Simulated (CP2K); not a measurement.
# CH5AsSi (SMILES C1[SiH2][AsH]1): PM3

What is the energy change on altering one bond length of CH5AsSi at PM3? 

Program for the calculation: CP2K 2026.2.

**1. The molecule**

CH5AsSi has 8 atoms, charge 0, and is taken as a singlet. SMILES: `C1[SiH2][AsH]1`. The shape is that of a PBE0-D4/def2-TZVP optimisation.

Bond lengths: C1–Si2 1.843 Å, C1–As3 2.046 Å, Si2–As3 2.317 Å, C1–H4 1.084 Å, C1–H5 1.086 Å, Si2–H6 1.480 Å, Si2–H7 1.479 Å, As3–H8 1.526 Å. Some angles: C1–Si2–As3 57.6°, Si2–C1–As3 72.9°, C1–As3–Si2 49.5°, C1–Si2–H6 117.5°, C1–Si2–H7 118.2°, As3–Si2–H6 118.8°, As3–Si2–H7 119.8°, Si2–C1–H4 121.0°, Si2–C1–H5 118.1°, As3–C1–H4 114.8°.

**2. The energy at PM3**

The input, run.inp:

```
&GLOBAL
    PROJECT run
    RUN_TYPE ENERGY
    PRINT_LEVEL MEDIUM
&END GLOBAL

&FORCE_EVAL
    METHOD QS
    &DFT
        # Quickstep
        &QS
            METHOD PM3
            EPS_DEFAULT 1.0E-10
            &SE
                &COULOMB
                    CUTOFF [angstrom] 50
                    RC_RANGE [angstrom] 0
                &END COULOMB
                &EXCHANGE
                    CUTOFF [angstrom] 50
                    RC_RANGE [angstrom] 0
                &END EXCHANGE
            &END SE
        &END QS
        # cluster boundary conditions
        &POISSON
            PERIODIC NONE
            POISSON_SOLVER ANALYTIC
        &END POISSON
        # SCF settings
        &SCF
            SCF_GUESS ATOMIC
            EPS_SCF 1.0E-07
            MAX_SCF 40
            &OT
                MINIMIZER CG
                PRECONDITIONER FULL_SINGLE_INVERSE
            &END OT
            &OUTER_SCF
                EPS_SCF 1.0E-07
                MAX_SCF 10
            &END OUTER_SCF
        &END SCF
        # extra output
        &PRINT
            &MOMENTS
                PERIODIC F
                REFERENCE COM
                MAX_MOMENT 1
            &END MOMENTS
            &MO_CUBES
                NLUMO 5
                NHOMO -1
                WRITE_CUBE F
            &END MO_CUBES
            &HIRSHFELD OFF
            &END HIRSHFELD
        &END PRINT
    &END DFT
    &SUBSYS
        # vacuum box
        &CELL
            ABC 15.7 16.1 14.6
            PERIODIC NONE
        &END CELL
        &COORD
            UNIT bohr
            C     -1.4556560     0.0338261    -1.0884822
            Si     1.3375482     1.2530774     0.5965865
            As    -1.0168616    -2.1215955     2.0923048
            H     -1.2608253    -0.9902165    -2.8521636
            H     -3.1949600     1.1183399    -0.9870040
            H      1.0984978     3.7301304     1.8717737
            H      3.8565531     0.7980313    -0.5236431
            H      0.8095587    -3.9294965     0.7853702
        &END COORD
        &TOPOLOGY
            &CENTER_COORDINATES
            &END CENTER_COORDINATES
        &END TOPOLOGY
    &END SUBSYS
&END FORCE_EVAL
```

Run with:

```bash
$ OMP_NUM_THREADS=1 cp2k.psmp run.inp > run.out
```

The log of the run, shortened:

```text
CP2K| version string:                                       CP2K version 2026.2
[...]
 GLOBAL| Method name                                                        CP2K
[...]
 GLOBAL| Run type                                                         ENERGY
[...]
                             - Atoms:                                          8
[...]
                             - Spherical basis functions:                     17
[...]
 Number of electrons:                                                         18
[...]
     1 OT CG       0.80E-01    0.0     0.31835030       -11.3437550375 -1.13E+01
[...]
    19 OT CG       0.25E+00    0.0     0.00000005       -14.4195438963 -4.05E-13
  *** SCF run converged in    19 steps ***
  Core-core repulsion energy [eV]:                            708.46321863246965
  Core Hamiltonian energy [eV]:                              -566.61632740410028
  Two-electron integral energy [eV]:                        -1068.44527045333371
  Electronic energy [eV]:                                   -1100.83896263076690
  Total energy [eV]:                                         -392.37574399829742
  Atomic reference energy [eV]:                               393.56008246091477
  Heat of formation [kcal/mol]:                                27.31149593023069
[...]
 SE_DIPOLE| Moment [Debye]         -0.83849774      -0.53748354       0.39376652
 SE_DIPOLE| Derivative [a.u.]       0.00000000       0.00000000       0.00000000
 *** WARNING in qs_scf_post_se.F:140 :: Printing of MO cube files not ***
 *** implemented for Semi-Empirical method.                           ***
 ENERGY| Total FORCE_EVAL ( QS ) energy [hartree]            -14.419543896285841
[...]
```

It took 0.64 s on 1 thread of Arm Neoverse V2, shared host.

**3. The distorted shape, same level**

The input, job.inp:

```
&FORCE_EVAL
  METHOD QS
  &DFT
    CHARGE 0
    MULTIPLICITY 1
    &QS
      METHOD PM3
      EPS_DEFAULT 1.0E-10
      &SE
        &COULOMB
          CUTOFF [angstrom] 50
          RC_RANGE [angstrom] 0
        &END
        &EXCHANGE
          CUTOFF [angstrom] 50
          RC_RANGE [angstrom] 0
        &END
      &END
    &END
    &POISSON
      PERIODIC NONE
      POISSON_SOLVER ANALYTIC
    &END
    &SCF
      SCF_GUESS ATOMIC
      EPS_SCF 1.0E-07
      MAX_SCF 40
      &OT ON
        MINIMIZER CG
        PRECONDITIONER FULL_SINGLE_INVERSE
      &END
      &OUTER_SCF
        EPS_SCF 1.0E-07
        MAX_SCF 10
      &END
    &END
    &PRINT
      &MOMENTS
        PERIODIC F
        REFERENCE COM
        MAX_MOMENT 1
      &END
      &MO_CUBES
        NLUMO 5
        NHOMO -1
        WRITE_CUBE F
      &END
      &HIRSHFELD OFF
      &END
    &END
  &END
  &SUBSYS
    &CELL
      ABC [angstrom] 16.8 16.1 14.6
      PERIODIC NONE
    &END
    &COORD
      UNIT bohr
      C     -3.4708656     0.3978648    -0.1922966
      Si    -0.6776615     1.6171161     1.4927721
      As    -3.0320712    -1.7575568     2.9884904
      H     -3.2760349    -0.6261778    -1.9559780
      H     -5.2101696     1.4823787    -0.0908183
      H     -0.9167118     4.0941691     2.7679593
      H      3.8565531     0.7980313    -0.5236431
      H     -1.2056509    -3.5654578     1.6815558
    &END
    &TOPOLOGY
      &CENTER_COORDINATES
      &END
    &END
  &END
&END

&GLOBAL
  PROJECT job
  RUN_TYPE ENERGY
  PRINT_LEVEL MEDIUM
&END
```

Run with:

```bash
$ OMP_NUM_THREADS=1 cp2k.psmp -i job.inp -o job.out
```

The log of the run, shortened:

```text
CP2K| version string:                                       CP2K version 2026.2
[...]
 GLOBAL| Method name                                                        CP2K
[...]
 GLOBAL| Run type                                                         ENERGY
[...]
                             - Atoms:                                          8
[...]
                             - Spherical basis functions:                     17
[...]
 Number of electrons:                                                         18
[...]
     1 OT CG       0.80E-01    0.0     0.31883021       -11.4057470017 -1.14E+01
[...]
    21 OT CG       0.23E+00    0.0     0.00000005       -14.2826263033 -3.30E-13
  *** SCF run converged in    21 steps ***
  Core-core repulsion energy [eV]:                            688.13719375783046
  Core Hamiltonian energy [eV]:                              -564.10984323640764
  Two-electron integral energy [eV]:                        -1025.35475467797437
  Electronic energy [eV]:                                   -1076.78722057539494
  Total energy [eV]:                                         -388.65002681756431
  Atomic reference energy [eV]:                               393.56008246091477
  Heat of formation [kcal/mol]:                               113.22858199184830
[...]
 SE_DIPOLE| Moment [Debye]         -0.62496329      -0.54911519       0.36243780
 SE_DIPOLE| Derivative [a.u.]       0.00000000       0.00000000       0.00000000
 *** WARNING in qs_scf_post_se.F:140 :: Printing of MO cube files not ***
 *** implemented for Semi-Empirical method.                           ***
 ENERGY| Total FORCE_EVAL ( QS ) energy [hartree]            -14.282626303252975
[...]
```

It took 0.66 s on 1 thread of Arm Neoverse V2, shared host.

**4. Outcome**

Level: PM3.

| quantity | value |
| --- | --- |
| first shape: total energy | -14.41954 Eh |
| first shape: dipole moment | 1.07 D |
| first shape: heat of formation | 27.3 kcal/mol |
| distorted shape: total energy | -14.28263 Eh |
| distorted shape: dipole moment | 0.91 D |
| distorted shape: heat of formation | 113.2 kcal/mol |
| energy change with the Si2–H7 bond stretched from 1.479 to 2.662 Å | 3.726 eV |

**Reading.** One bond (distorted shape) is far stretched, which a spin-restricted single reference describes badly. With the Si2–H7 bond stretched from 1.479 to 2.662 Å the energy rises by 3.73 eV (359 kJ/mol). The first shape isn't relaxed at this level, so the change isn't measured from a minimum. A restricted reference can't describe the breaking bond well at this length.
